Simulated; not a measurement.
# SrCd2Sb2: the cost of one run

Program: an electronic-structure code. Level of theory: DFT PBE, scalar-relativistic, plane waves, PAW. These are calculated values, not measurements.

1 further run of the same task is left out (set aside as unsound or not needed).

### Step 1. The structure to begin with

The structure is trigonal, space group P-3m1 (No. 164). Conventional cell: a = 4.790 Å, b = 4.790 Å, c = 7.899 Å, α = 90.00°, β = 90.00°, γ = 120.00°. Sr (site symmetry -3m) has 6 Sb at 3.40 Å as nearest neighbours. Cd (site symmetry 3m) has 4 Sb at 2.92 to 3.02 Å as nearest neighbours. Sb (site symmetry 3m) has 4 Cd at 2.92 to 3.02 Å as nearest neighbours.

Structure file:

```cif
data_structure
_symmetry_space_group_name_H-M 'P-3m1'
_symmetry_Int_Tables_number 164
_cell_length_a 4.7900
_cell_length_b 4.7900
_cell_length_c 7.8993
_cell_angle_alpha 90.000
_cell_angle_beta 90.000
_cell_angle_gamma 120.000
_cell_volume 156.96
loop_
_atom_site_label
_atom_site_type_symbol
_atom_site_symmetry_multiplicity
_atom_site_Wyckoff_symbol
_atom_site_fract_x
_atom_site_fract_y
_atom_site_fract_z
_atom_site_occupancy
Sr1 Sr 1 a 0.00000 0.00000 0.00000 1
Cd1 Cd 2 d 0.33333 0.66667 0.63226 1
Sb1 Sb 2 d 0.33333 0.66667 0.25004 1
```

This cell was relaxed beforehand with the same method: volume 31.39 Å³/atom, gap on the mesh none (metal).

### Step 2. Back to the database's cell

input.yaml reads:

```yaml
crystal:
  lattice:
    - [4.7089984297, 0.0, 0.0]
    - [-2.3544992149, 4.0781122665, 0.0]
    - [0.0, 0.0, 7.822]
  atoms:
    - { symbol: Sr, position: [0.0, 0.0, 0.0] }
    - { symbol: Cd, position: [0.3333333333, 0.6666666667, 0.6308] }
    - { symbol: Cd, position: [0.6666666667, 0.3333333333, 0.3692] }
    - { symbol: Sb, position: [0.3333333333, 0.6666666667, 0.2508] }
    - { symbol: Sb, position: [0.6666666667, 0.3333333333, 0.7492] }
basis:
  ecutwfc: 420
kpoints:
  mp_grid: { grid: [12, 12, 6] }
hamiltonian:
  xc: pbe
scf:
  occupations: { method: gaussian, width: 0.1 }
output:
  forces: true
  stress: true
  eigenvalues: true
  populations: true
```

On the command line:

```console
> dft run input.yaml --threads 1 --pin off --max-ram 2560MiB --backend cpu --events-out ev --progress --plain --runs-dir out
```

Q: Estimate wall time and peak memory on 1 thread of Intel Xeon at 2.50GHz (Skylake/Cascade Lake), shared host.

About 1.8 min, with a peak of 0.74 GiB.
